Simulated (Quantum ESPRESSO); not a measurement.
Crystal: SiTe.

```xyz
2
Lattice="3.7680 0.0000 0.0000 0.0000 3.7680 0.0000 0.0000 0.0000 3.7680" Properties=species:S:1:pos:R:3 pbc="T T T"
Si    0.0000    0.0000    0.0000
Te    1.8840    1.8840    1.8840
```

The cell was built by a generator and needn't be a form met in nature.

- Program: Quantum ESPRESSO 7.5
- Task: phonons
- Functional: PBE
- Potentials or basis: JTH 2.0 PBE
- Cutoff: 707 eV
- Density cutoff: 4245 eV
- k mesh: 6 × 6 × 6, shifted
- Occupations: fermi-dirac, width 0.05 eV
- Spin: no spin polarisation
- Mixing beta: 0.5
- Most SCF iterations: 120
- SCF threshold: 4e-10 Ry

Q: Where do the zone-centre optical modes lie?

A: T1u at 155i cm⁻¹ (IR). Imaginary frequencies mark an instability of this cell.

Optical modes at Γ, degenerate ones joined:
```
cm⁻¹  components  symmetry  active in
155i           3       T1u         IR
```

Caveat: the mesh is thin for the phonons of a metal; some modes are imaginary; the cell is more than 3 GPa from zero pressure, which shifts response properties.

The PBE phonon run behind this took 5.7 min of wall time on one thread of Intel Xeon at 2.5 GHz (Skylake/Cascade Lake). The host was shared, so the time is rough.
